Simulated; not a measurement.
# GaO: phonon spectrum

This session takes GaO and sets out to find the equilibrium cell, relax to small forces and stress and test dynamical stability over the zone.

Computed with an electronic-structure code (DFT PBE, scalar-relativistic, plane waves, PAW, unless a step's input says otherwise).

## Step 1: Starting point

It takes space group R-3m (No. 166, trigonal). The conventional cell has a = 3.108 Å, b = 3.108 Å, c = 20.674 Å, α = 90.00°, β = 90.00°, γ = 120.00°. Around Ga (site symmetry 3m) lie 3 O at 2.02 Å and 1 Ga at 2.10 Å. O (site symmetry 3m) has 3 Ga at 2.02 Å in its first shell of neighbours.

Coordinates:

```cif
data_structure
_symmetry_space_group_name_H-M 'P 1'
_symmetry_Int_Tables_number 1
_cell_length_a 7.1211
_cell_length_b 7.1211
_cell_length_c 7.1211
_cell_angle_alpha 25.213
_cell_angle_beta 25.213
_cell_angle_gamma 25.213
_cell_volume 57.66
loop_
_atom_site_label
_atom_site_type_symbol
_atom_site_fract_x
_atom_site_fract_y
_atom_site_fract_z
_atom_site_occupancy
Ga1 Ga 0.94918 0.94918 0.94918 1
Ga2 Ga 0.05082 0.05082 0.05082 1
O1 O 0.23805 0.23805 0.23805 1
O2 O 0.76195 0.76195 0.76195 1
```

This is a trial structure built by rule; it need not be a known or stable form of this composition.

## Step 2: Probe: one point at the start

File input.yaml:

```yaml
crystal:
  lattice:
    - [1.5541727185, 0.8973020374, 6.891215926]
    - [-1.5541727185, 0.8973020374, 6.891215926]
    - [0.0, -1.7946040748, 6.891215926]
  atoms:
    - { symbol: Ga, position: [0.94917581, 0.94917581, 0.94917581] }
    - { symbol: Ga, position: [0.05082419, 0.05082419, 0.05082419] }
    - { symbol: O, position: [0.23805187, 0.23805187, 0.23805187] }
    - { symbol: O, position: [0.76194813, 0.76194813, 0.76194813] }
basis:
  ecutwfc: 420
kpoints:
  mp_grid: { grid: [6, 6, 6] }
hamiltonian:
  xc: pbe
scf:
  occupations: { method: gaussian, width: 0.1 }
output:
  forces: true
  stress: true
  eigenvalues: true
```

Started as:

```console
$ dft run input.yaml --threads 2 --pin off --max-ram 6144MiB --backend cpu --events-out ev --progress --plain --runs-dir out
```

Output, cut to the lines that bear on the results:

```text
[...]
SCF converged after 6 iterations
Free energy (F): -8700.531018 eV
[...]
E sigma→0 (E₀):  -8700.531018 eV
Fermi energy:    6.662383 eV
[...]
--- Forces (eV/Å), atoms counted from 1 ---
  atom   1  Ga     0.00000000    -0.00000000    -6.76659796
  atom   2  Ga     0.00000000     0.00000000     6.76659796
  atom   3  O     -0.00000000    -0.00000000     1.93591781
  atom   4  O      0.00000000     0.00000000    -1.93591781
[...]
--- Stress (GPa, compression-positive) ---
       -6.920090       0.000000       0.000000
        0.000000      -6.920090       0.000000
        0.000000       0.000000      18.602051
  P = ⅓ Tr σ = 1.5873 GPa (15.873 kbar)
--- Band table (eV; the first three rows and the last of 32) ---
  k-point 0: bands = ["-12.0804", "-11.8904", "-8.6301", "-8.2170", "-8.2170", "-8.1087", "-8.1087", "-7.9898", "-7.9898", "-7.6770", "-7.6770", "-7.5378", "-2.1482", "3.0564", "4.4804", "4.4804", "4.5059", "4.5059", "4.9225", "8.2832", "10.6588", "15.1457", "15.1457"]
[...]
```

Run time: 1.1 s. Hardware: 2 threads of Arm Neoverse V2, shared host; peak memory 0.33 GiB.

From the probe: pressure 1.6 GPa, largest force 6.77 eV/Å, gap on this mesh 1.83 eV. Stress or forces are large, so a loose relaxation on a coarse mesh comes first.

## Step 3: A loose first relaxation

input.yaml: that of step 2 with these lines changed.

```diff
@@ -22 +22,6 @@
   eigenvalues: true
+relax:
+  adjacent_minimum: "off"
+  f_tol: 0.05
+  max_steps: 80
+  cell: { stress_tol: 0.5 }
```

Started as:

```console
$ dft run input.yaml --threads 2 --pin off --max-ram 6144MiB --backend cpu --events-out ev --progress --plain --runs-dir out
```

Output:

```text
Warning: RAYON_NUM_THREADS=2 ignored (pool sized by the plan → 2); use --threads N
basis.fft_grid_basis auto: the FFT boxes are laid along the combinations [[1, 0, -1], [0, 1, -1], [0, 0, 1]] of the cell's own vectors, 3.108, 3.108 and 7.121 Å long. The dense box has 24×24×48 points. Along the cell's own vectors, as sized, it would have 48×48×48, 4.00 times as many. Of the 12 symmetry operations that the crystal satisfies within crystal.symmetry.tolerance (time reversal apart; of a slab, those that keep its plane) the dense box along the cell's own vectors carries 12, and the one as laid loses 8 of those. basis.fft_grid_basis: typed keeps the cell's own vectors: state it where this run's energies or levels are differenced outside the engine with another run's, or held beside a run that keeps those vectors.
Engine: dft, aarch64-unknown-linux-gnu
Pseudopotentials: kind: paw
Pseudopotential: Ga, paw, valence charge 13, recommended cutoff 420 eV (normal), Ga.paw
Pseudopotential: O, paw, valence charge 6, recommended cutoff 420 eV (normal), O.paw
Functional definition: PBE
  parameter kappa = 0.804
  parameter beta = 0.06672455060314922
  exchange = pbe_x(kappa = kappa, mu = beta*pi^2/3)
  correlation = pbe_c(beta = beta)
Crystal: 4 atoms, lattice volume = 57.661 Å³
Basis set: ecut = 420 eV, 1109 PW (Γ), FFT grids on a1−a3, a2−a3, a3, exchange–correlation on 48×48×96 points (8 copies of the dense FFT grid, shifted against one another)
Bands: 23, of which v1, the nominal top of the filled ones, is band 19 counted from 1 (18 counted from 0)
Symmetry: 12 space group operations
Space group: R-3m (ITA 166), of the structure as read, at distance tolerance 3.9e-5 Å
k-points: 32 of 216
Non-local potential: Ga, projectors of the file, l = 0: 2, l = 1: 2, l = 2: 3, l = 3: 1
Non-local potential: O, projectors of the file, l = 0: 2, l = 1: 2, l = 2: 1
PAW form: soft (Blöchl's): semilocal exchange-correlation on the pseudo side does not see the compensation charge
PAW one-centre angular grid: Ga, 590 points (default); XC on 64 Gauss nodes
PAW one-centre angular grid: O, 110 points (default); XC on 64 Gauss nodes
Initial density: superposition of atomic densities (neutral atoms: chi_scale 0, normalization atom), corrected by the library's trained network
Initial wavefunctions: pseudopotential atomic-orbital guess
Functional: x = pbe(κ = 0.804, μ = 0.2195149727645171), c = pbe(β = 0.06672455060314922)
SCF iter   1: F=—  HF=-8700.536873 eV  |F-HF|=—  |Δ(HF+E_count)|=         —  Δρ=3.37e-3  dr2=2.47e-2  ethr=1.77e-3  ⟨swp⟩=5.4  Hψ=3086  notcnv=0
preconditioner: auto → none  [insulator: Δε(μ)=1.843 eV  Ē_g=15.961 eV  σ=0.100 eV  W_gap=1.00  n_scr=16 (ndim 8)  ℏωp=30.1 eV  f_vac=0.159  D(μ)=0.00/eV (n_scr^D=0)  ε∞_Penn≈4.6]
SCF iter   2: F=—  HF=-8700.536678 eV  |F-HF|=—  |Δ(HF+E_count)|=   1.95e-4  Δρ=5.69e-3  dr2=3.12e-2  ethr=6.51e-5  ⟨swp⟩=2.9  Hψ=1721  notcnv=0
SCF iter   3: F=—  HF=-8700.531157 eV  |F-HF|=—  |Δ(HF+E_count)|=   5.52e-3  Δρ=1.68e-3  dr2=1.63e-3  ethr=6.51e-5  ⟨swp⟩=2.0  Hψ=1037  notcnv=0
SCF iter   4: F=—  HF=-8700.530941 eV  |F-HF|=—  |Δ(HF+E_count)|=   2.16e-4  Δρ=4.37e-4  dr2=4.05e-5  ethr=4.29e-6  ⟨swp⟩=2.0  Hψ=997  notcnv=0
SCF iter   5: F=—  HF=-8700.531017 eV  |F-HF|=—  |Δ(HF+E_count)|=   7.56e-5  Δρ=1.02e-4  dr2=2.39e-6  ethr=1.06e-7  ⟨swp⟩=2.8  Hψ=1297  notcnv=0
SCF iter   6: F=-8700.531018 eV  HF=-8700.531018 eV  |F-HF|=1.46e-7  |Δ(HF+E_count)|=   1.03e-6  Δρ=1.81e-5  dr2=9.34e-8  ethr=2.63e-10  ⟨swp⟩=4.0  Hψ=3668  notcnv=0
SCF 1 converged in 6 iterations: F = -8700.531018 eV  dr2 = 9.34e-8
relax step   1: F+E_penalty+E_count = -8700.53101769 eV  Δ(F+E_penalty+E_count) = +0.000e0 eV  max|allowed force component| = 6.767e0 eV/Å  Δτ_max = 0.0000 Å  P = +1.587 GPa  Ω = 57.661 Å³  (6 SCF iters, dr2 threshold 1.00e-7 eV, accepted)
Crystal: 4 atoms, lattice volume = 60.870 Å³
Basis set: ecut = 420 eV, 1199 PW (Γ), FFT grids on a1−a3, a2−a3, a3, exchange–correlation on 48×48×96 points (8 copies of the dense FFT grid, shifted against one another)
Initial density: handed on by an earlier stage of this run
Initial wavefunctions: those handed on with the density
iter 1 solved again at ethr=1.45e-3 eV; its pass at ethr=3.10e-3 eV (dr2=5.52e-1 eV) is discarded
SCF iter   1: F=—  HF=-8701.638944 eV  |F-HF|=—  |Δ(HF+E_count)|=         —  Δρ=3.25e-2  dr2=5.55e-1  ethr=1.45e-3  ⟨swp⟩=1.0  Hψ=4312  notcnv=0
preconditioner: auto → none  [insulator: Δε(μ)=1.122 eV  Ē_g=16.106 eV  σ=0.100 eV  W_gap=1.00  n_scr=16 (ndim 8)  ℏωp=29.3 eV  f_vac=0.159  D(μ)=0.00/eV (n_scr^D=0)  ε∞_Penn≈4.3]
SCF iter   2: F=—  HF=-8701.600791 eV  |F-HF|=—  |Δ(HF+E_count)|=   3.82e-2  Δρ=2.47e-2  dr2=4.84e-1  ethr=1.45e-3  ⟨swp⟩=3.1  Hψ=1655  notcnv=0
SCF iter   3: F=—  HF=-8701.499875 eV  |F-HF|=—  |Δ(HF+E_count)|=   1.01e-1  Δρ=8.41e-3  dr2=1.61e-2  ethr=1.27e-3  ⟨swp⟩=2.3  Hψ=1214  notcnv=0
SCF iter   4: F=—  HF=-8701.497819 eV  |F-HF|=—  |Δ(HF+E_count)|=   2.06e-3  Δρ=2.38e-3  dr2=1.02e-3  ethr=4.23e-5  ⟨swp⟩=2.0  Hψ=1405  notcnv=0
SCF iter   5: F=—  HF=-8701.498189 eV  |F-HF|=—  |Δ(HF+E_count)|=   3.70e-4  Δρ=5.60e-4  dr2=6.84e-5  ethr=2.70e-6  ⟨swp⟩=2.4  Hψ=1318  notcnv=0
SCF iter   6: F=—  HF=-8701.498295 eV  |F-HF|=—  |Δ(HF+E_count)|=   1.06e-4  Δρ=1.07e-4  dr2=3.89e-6  ethr=1.80e-7  ⟨swp⟩=3.0  Hψ=1344  notcnv=0
SCF iter   7: F=-8701.498298 eV  HF=-8701.498298 eV  |F-HF|=8.84e-8  |Δ(HF+E_count)|=   2.91e-6  Δρ=2.68e-5  dr2=2.77e-7  ethr=1.05e-9  ⟨swp⟩=7.1  Hψ=4033  notcnv=0
SCF 2 converged in 7 iterations: F = -8701.498298 eV  dr2 = 2.77e-7
relax step   2: F+E_penalty+E_count = -8701.49829783 eV  Δ(F+E_penalty+E_count) = -9.673e-1 eV  max|allowed force component| = 1.711e0 eV/Å  Δτ_max = 0.1158 Å  P = -3.649 GPa  Ω = 60.870 Å³  energy of the carried Pulay correction = -9.919e-3 eV  (7 SCF iters, dr2 threshold 4.00e-7 eV, accepted)
Crystal: 4 atoms, lattice volume = 59.187 Å³
Basis set: ecut = 420 eV, 1139 PW (Γ), FFT grids on a1−a3, a2−a3, a3, exchange–correlation on 48×48×96 points (8 copies of the dense FFT grid, shifted against one another)
iter 1 solved again at ethr=6.28e-5 eV; its pass at ethr=3.10e-3 eV (dr2=2.39e-2 eV) is discarded
SCF iter   1: F=—  HF=-8701.663201 eV  |F-HF|=—  |Δ(HF+E_count)|=         —  Δρ=8.67e-3  dr2=2.44e-2  ethr=6.28e-5  ⟨swp⟩=1.0  Hψ=4205  notcnv=0
preconditioner: auto → none  [insulator: Δε(μ)=1.211 eV  Ē_g=16.301 eV  σ=0.100 eV  W_gap=1.00  n_scr=16 (ndim 8)  ℏωp=29.8 eV  f_vac=0.150  D(μ)=0.00/eV (n_scr^D=0)  ε∞_Penn≈4.3]
SCF iter   2: F=—  HF=-8701.657709 eV  |F-HF|=—  |Δ(HF+E_count)|=   5.49e-3  Δρ=3.82e-3  dr2=6.26e-3  ethr=6.28e-5  ⟨swp⟩=2.2  Hψ=1450  notcnv=0
SCF iter   3: F=—  HF=-8701.657218 eV  |F-HF|=—  |Δ(HF+E_count)|=   4.91e-4  Δρ=2.38e-3  dr2=2.82e-3  ethr=1.65e-5  ⟨swp⟩=2.0  Hψ=1101  notcnv=0
SCF iter   4: F=—  HF=-8701.656825 eV  |F-HF|=—  |Δ(HF+E_count)|=   3.93e-4  Δρ=6.45e-4  dr2=9.40e-5  ethr=7.42e-6  ⟨swp⟩=2.4  Hψ=1111  notcnv=0
SCF iter   5: F=—  HF=-8701.656935 eV  |F-HF|=—  |Δ(HF+E_count)|=   1.10e-4  Δρ=1.97e-4  dr2=9.78e-6  ethr=2.47e-7  ⟨swp⟩=2.1  Hψ=1361  notcnv=0
SCF iter   6: F=—  HF=-8701.656952 eV  |F-HF|=—  |Δ(HF+E_count)|=   1.68e-5  Δρ=4.23e-5  dr2=8.83e-7  ethr=2.57e-8  ⟨swp⟩=2.0  Hψ=1342  notcnv=0
SCF iter   7: F=-8701.656952 eV  HF=-8701.656952 eV  |F-HF|=1.71e-8  |Δ(HF+E_count)|=   1.06e-7  Δρ=1.23e-5  dr2=3.87e-8  ethr=1.05e-9  ⟨swp⟩=6.0  Hψ=3475  notcnv=0
SCF 3 converged in 7 iterations: F = -8701.656952 eV  dr2 = 3.87e-8
relax step   3: F+E_penalty+E_count = -8701.65695178 eV  Δ(F+E_penalty+E_count) = -1.587e-1 eV  max|allowed force component| = 5.147e-1 eV/Å  Δτ_max = 0.0331 Å  P = -0.279 GPa  Ω = 59.187 Å³  energy of the carried Pulay correction = -4.785e-3 eV  (7 SCF iters, dr2 threshold 4.00e-7 eV, accepted)
Crystal: 4 atoms, lattice volume = 58.480 Å³
Basis set: ecut = 420 eV, 1133 PW (Γ), FFT grids on a1−a3, a2−a3, a3, exchange–correlation on 48×48×96 points (8 copies of the dense FFT grid, shifted against one another)
iter 1 solved again at ethr=1.76e-5 eV; its pass at ethr=3.10e-3 eV (dr2=6.69e-3 eV) is discarded
SCF iter   1: F=—  HF=-8701.676575 eV  |F-HF|=—  |Δ(HF+E_count)|=         —  Δρ=5.64e-3  dr2=6.80e-3  ethr=1.76e-5  ⟨swp⟩=1.0  Hψ=3770  notcnv=0
preconditioner: auto → none  [insulator: Δε(μ)=1.194 eV  Ē_g=16.340 eV  σ=0.100 eV  W_gap=1.00  n_scr=16 (ndim 8)  ℏωp=29.9 eV  f_vac=0.146  D(μ)=0.00/eV (n_scr^D=0)  ε∞_Penn≈4.4]
SCF iter   2: F=—  HF=-8701.674909 eV  |F-HF|=—  |Δ(HF+E_count)|=   1.67e-3  Δρ=2.23e-3  dr2=7.74e-4  ethr=1.76e-5  ⟨swp⟩=2.2  Hψ=1282  notcnv=0
SCF iter   3: F=—  HF=-8701.675092 eV  |F-HF|=—  |Δ(HF+E_count)|=   1.83e-4  Δρ=6.19e-4  dr2=1.44e-4  ethr=2.04e-6  ⟨swp⟩=2.0  Hψ=1280  notcnv=0
SCF iter   4: F=—  HF=-8701.675146 eV  |F-HF|=—  |Δ(HF+E_count)|=   5.37e-5  Δρ=3.59e-4  dr2=7.20e-5  ethr=3.79e-7  ⟨swp⟩=2.0  Hψ=1280  notcnv=0
SCF iter   5: F=—  HF=-8701.675143 eV  |F-HF|=—  |Δ(HF+E_count)|=   2.84e-6  Δρ=1.30e-4  dr2=4.22e-6  ethr=1.89e-7  ⟨swp⟩=2.0  Hψ=931  notcnv=0
SCF iter   6: F=-8701.675145 eV  HF=-8701.675144 eV  |F-HF|=1.70e-7  |Δ(HF+E_count)|=   1.18e-6  Δρ=4.13e-5  dr2=3.93e-7  ethr=1.05e-9  ⟨swp⟩=3.2  Hψ=3399  notcnv=0
SCF 4 converged in 6 iterations: F = -8701.675145 eV  dr2 = 3.93e-7
relax step   4: F+E_penalty+E_count = -8701.67514458 eV  Δ(F+E_penalty+E_count) = -1.819e-2 eV  max|allowed force component| = 1.035e-1 eV/Å  Δτ_max = 0.0239 Å  P = +0.540 GPa  Ω = 58.480 Å³  energy of the carried Pulay correction = -2.581e-3 eV  (6 SCF iters, dr2 threshold 4.00e-7 eV, accepted)
Crystal: 4 atoms, lattice volume = 58.425 Å³
iter 1 solved again at ethr=3.48e-6 eV; its pass at ethr=3.10e-3 eV (dr2=1.32e-3 eV) is discarded
SCF iter   1: F=—  HF=-8701.677006 eV  |F-HF|=—  |Δ(HF+E_count)|=         —  Δρ=2.69e-3  dr2=1.29e-3  ethr=3.48e-6  ⟨swp⟩=2.4  Hψ=3669  notcnv=0
preconditioner: auto → none  [insulator: Δε(μ)=1.158 eV  Ē_g=16.302 eV  σ=0.100 eV  W_gap=1.00  n_scr=16 (ndim 8)  ℏωp=29.9 eV  f_vac=0.143  D(μ)=0.00/eV (n_scr^D=0)  ε∞_Penn≈4.4]
SCF iter   2: F=—  HF=-8701.676719 eV  |F-HF|=—  |Δ(HF+E_count)|=   2.88e-4  Δρ=1.07e-3  dr2=2.01e-4  ethr=3.40e-6  ⟨swp⟩=2.0  Hψ=1229  notcnv=0
SCF iter   3: F=—  HF=-8701.676810 eV  |F-HF|=—  |Δ(HF+E_count)|=   9.11e-5  Δρ=5.47e-4  dr2=1.28e-4  ethr=5.28e-7  ⟨swp⟩=2.1  Hψ=1344  notcnv=0
SCF iter   4: F=—  HF=-8701.676795 eV  |F-HF|=—  |Δ(HF+E_count)|=   1.42e-5  Δρ=2.02e-4  dr2=1.52e-5  ethr=3.36e-7  ⟨swp⟩=2.0  Hψ=936  notcnv=0
SCF iter   5: F=—  HF=-8701.676798 eV  |F-HF|=—  |Δ(HF+E_count)|=   2.19e-6  Δρ=5.73e-5  dr2=7.06e-7  ethr=3.99e-8  ⟨swp⟩=2.1  Hψ=965  notcnv=0
SCF iter   6: F=-8701.676798 eV  HF=-8701.676798 eV  |F-HF|=2.69e-8  |Δ(HF+E_count)|=   7.93e-7  Δρ=1.06e-5  dr2=2.89e-8  ethr=1.05e-9  ⟨swp⟩=5.0  Hψ=3263  notcnv=0
SCF 5 converged in 6 iterations: F = -8701.676798 eV  dr2 = 2.89e-8
relax step   5: F+E_penalty+E_count = -8701.67679845 eV  Δ(F+E_penalty+E_count) = -1.654e-3 eV  max|allowed force component| = 3.855e-2 eV/Å  Δτ_max = 0.0111 Å  P = +0.147 GPa  Ω = 58.425 Å³  energy of the carried Pulay correction = -2.412e-3 eV  (6 SCF iters, dr2 threshold 4.00e-7 eV, accepted)
Basis set: ecut = 420 eV, 1133 PW (Γ), FFT grids on a1−a3, a2−a3, a3, exchange–correlation on 48×48×100 points (8 copies of the dense FFT grid, shifted against one another)
Initial wavefunctions: pseudopotential atomic-orbital guess (no wavefunctions were taken with the density)
iter 1 solved again at ethr=1.00e-7 eV; its pass at ethr=3.10e-3 eV (dr2=3.80e-5 eV) is discarded
SCF iter   1: F=—  HF=-8701.678213 eV  |F-HF|=—  |Δ(HF+E_count)|=         —  Δρ=3.44e-4  dr2=3.00e-6  ethr=1.00e-7  ⟨swp⟩=3.0  Hψ=5080  notcnv=0
preconditioner: auto → none  [insulator: Δε(μ)=1.171 eV  Ē_g=16.296 eV  σ=0.100 eV  W_gap=1.00  n_scr=16 (ndim 8)  ℏωp=29.9 eV  f_vac=0.143  D(μ)=0.00/eV (n_scr^D=0)  ε∞_Penn≈4.4]
SCF iter   2: F=—  HF=-8701.679288 eV  |F-HF|=—  |Δ(HF+E_count)|=   1.07e-3  Δρ=1.72e-4  dr2=1.23e-6  ethr=7.90e-9  ⟨swp⟩=2.0  Hψ=1344  notcnv=0
SCF iter   3: F=—  HF=-8701.679589 eV  |F-HF|=—  |Δ(HF+E_count)|=   3.01e-4  Δρ=7.99e-5  dr2=8.18e-7  ethr=3.24e-9  ⟨swp⟩=2.0  Hψ=1049  notcnv=0
SCF iter   4: F=—  HF=-8701.679656 eV  |F-HF|=—  |Δ(HF+E_count)|=   6.70e-5  Δρ=1.06e-5  dr2=2.25e-8  ethr=2.15e-9  ⟨swp⟩=2.0  Hψ=967  notcnv=0
SCF iter   5: F=-8701.679657 eV  HF=-8701.679657 eV  |F-HF|=5.16e-8  |Δ(HF+E_count)|=   1.19e-6  Δρ=2.74e-6  dr2=1.03e-9  ethr=1.05e-11  ⟨swp⟩=3.0  Hψ=3002  notcnv=0
SCF 6 converged in 5 iterations: F = -8701.679657 eV  dr2 = 1.03e-9
relax step   6: F+E_penalty+E_count = -8701.67965712 eV  Δ(F+E_penalty+E_count) = -2.859e-3 eV  max|allowed force component| = 3.890e-2 eV/Å  Δτ_max = 0.0000 Å  P = +0.208 GPa  Ω = 58.425 Å³  stress off target by 2.28e-1 GPa  SCF on the basis re-selected at this cell (its energy is not comparable with the rows above)  (5 SCF iters)
basis re-selected at this cell: Δ(F+E_penalty+E_count) = -2.859e-3 eV, ΔP = +0.060 GPa vs the last step (what re-selecting the basis moved, of the pressure what is left beyond the Pulay correction that the steps carried, after the strain that the cell walked since its last selection, with what the two solves' SCF thresholds leave and, on support functions, any second-order correction that the steps lacked; it is no measure of the basis error at this ecutwfc). The dense FFT grid was sized anew with the basis: this SCF ran on 24×24×50 points, the steps before it on 24×24×48, so part of this shift can come from that change (see relax.cell in the input reference). This SCF's stress stands 2.28e-1 GPa from its target on what of the cell is left free (relax.cell.stress_tol is 5.00e-1 GPa) and its largest allowed force component is 3.89e-2 eV/Å (relax.f_tol is 5.00e-2 eV/Å): within both
SCF converged after 5 iterations
Free energy (F): -8701.679657 eV
Harris-Foulkes:  -8701.679657 eV  (|F-HF|=5.16e-8)
Internal energy: -8701.679657 eV  (E = F + TS)
E sigma→0 (E₀):  -8701.679657 eV
Fermi energy:    6.597702 eV
--- Per-component energies (eV) ---
  E_band       = -161.680322
  E_kinetic    = 579.632671
  E_local      = -5139.366538  (includes V_loc(G=0)·N_el)
  E_nonlocal   = 952.646831
  E_hartree    = 2326.660404
  E_xc         = -283.371625
  E_vxc        = -301.448075  (∫ρ·V_xc dr)
  E_paw        = -4301.197897  (= ΣΔE_a)
  E_vpaw       = -906.470518  (= ΣTr[D̂ρ^β])
  E_aug_tail   = 0.004798  (compensation charges beyond the density's cutoff)
  E_ewald      = -2836.688300
  E_smearing   = -0.000000  (= −TS)
  E_closure    = 0.000000  (closes the sum)
  Σ components = -8701.679657   (vs F -8701.679657, Δ=0.00e0)
--- Forces (eV/Å), atoms counted from 1 ---
  atom   1  Ga     0.00000000     0.00000000    -0.03889775
  atom   2  Ga     0.00000000    -0.00000000     0.03889775
  atom   3  O      0.00000000    -0.00000000     0.00454354
  atom   4  O     -0.00000000     0.00000000    -0.00454354
  max |Σ_I F_I| component: 8.67e-19 eV/Å
--- Stress (GPa, compression-positive) ---
        0.227902       0.000000       0.000000
        0.000000       0.227902       0.000000
        0.000000       0.000000       0.166827
  P = ⅓ Tr σ = 0.2075 GPa (2.075 kbar)
--- Band table (eV; the first three rows and the last of 32) ---
  k-point 0: bands = ["-12.6927", "-12.5621", "-7.7315", "-7.7315", "-7.7210", "-7.7210", "-7.6328", "-7.4787", "-7.4787", "-7.3515", "-7.3515", "-7.2404", "-0.6835", "2.8715", "3.9647", "3.9647", "3.9657", "3.9657", "4.9674", "7.9241", "10.3781", "15.6012", "16.3333"]
  k-point 1: bands = ["-12.5434", "-12.4357", "-7.7156", "-7.6788", "-7.6739", "-7.6714", "-7.5605", "-7.4910", "-7.4769", "-7.3801", "-7.3567", "-7.1707", "-0.3482", "2.2246", "2.7724", "3.4799", "3.6796", "3.7023", "5.5194", "9.0010", "11.2521", "13.7059", "15.6226"]
  k-point 2: bands = ["-12.2466", "-12.1896", "-7.6689", "-7.6166", "-7.6121", "-7.5619", "-7.5228", "-7.4384", "-7.3606", "-7.3353", "-7.2712", "-7.0405", "-0.2941", "0.4342", "2.1397", "3.1465", "3.1996", "3.5603", "5.8973", "10.2579", "10.5111", "12.4902", "14.8589"]
  k-point 31: bands = ["-12.6282", "-12.6279", "-7.7312", "-7.7312", "-7.7214", "-7.7214", "-7.6169", "-7.4788", "-7.4788", "-7.3513", "-7.3513", "-7.2628", "-0.5479", "2.3857", "3.9360", "3.9360", "3.9938", "3.9938", "5.8385", "7.1755", "10.7428", "14.4766", "16.3865"]
--- Relaxed structure (5 steps of the walk, 5 accepted, 1 SCFs on fresh bases) ---
  F+E_penalty+E_count = -8701.67965712 eV   max|allowed force component| = 3.890e-2 eV/Å   (the final SCF, on the basis selected at the relaxed cell)
  cell:  # Å, volume = 58.4254 Å³
    - [1.5524325379668291, 0.8962973436938829, 6.9981881050347035]
    - [-1.5524325379668291, 0.8962973436938829, 6.9981881050347035]
    - [5.033783473600555e-33, -1.7925946873877658, 6.9981881050347035]
  atoms:
    - { symbol: Ga, position: [0.9404138621326891, 0.9404138621326891, 0.9404138621326891] }
    - { symbol: Ga, position: [0.05958613786731083, 0.05958613786731083, 0.05958613786731083] }
    - { symbol: O, position: [0.23893729839101166, 0.23893729839101166, 0.23893729839101166] }
    - { symbol: O, position: [0.7610627016089881, 0.7610627016089881, 0.7610627016089881] }
```

It took 7.5 s on 2 threads of Arm Neoverse V2, shared host; peak memory 0.35 GiB.

The steps of the relaxation:

```csv
step,E - E(step 1) (eV/cell),largest force component (eV/Å),pressure (GPa),volume (Å³)
1,0.0000,6.7666,1.59,57.66
2,-0.9673,1.7111,-3.65,60.87
3,-1.1259,0.5147,-0.28,59.19
4,-1.1441,0.1035,0.54,58.48
5,-1.1458,0.0385,0.15,58.43
6,-1.1486,0.0389,0.21,58.43
```

Step 1 is the start. Step 6 repeats the geometry before it on a plane-wave basis chosen anew for that cell, so its energy need not be comparable with the rows above.

Lengths and angles in the start's conventional setting:

|  | before | after | change |
| --- | --- | --- | --- |
| a (Å) | 3.108 | 3.105 | -0.1 % |
| b (Å) | 3.108 | 3.105 | -0.1 % |
| c (Å) | 20.674 | 20.995 | +1.6 % |
| volume (Å³/atom) | 14.42 | 14.61 | +1.3 % |
| shortest distance (Å) | 2.016 | 1.936 | -4.0 % |
| space group (0.01 Å) | R-3m | R-3m | same |

The run keeps the 12 symmetry operations of the start, so it could not have lowered the symmetry.

[end of part 1 of 4]
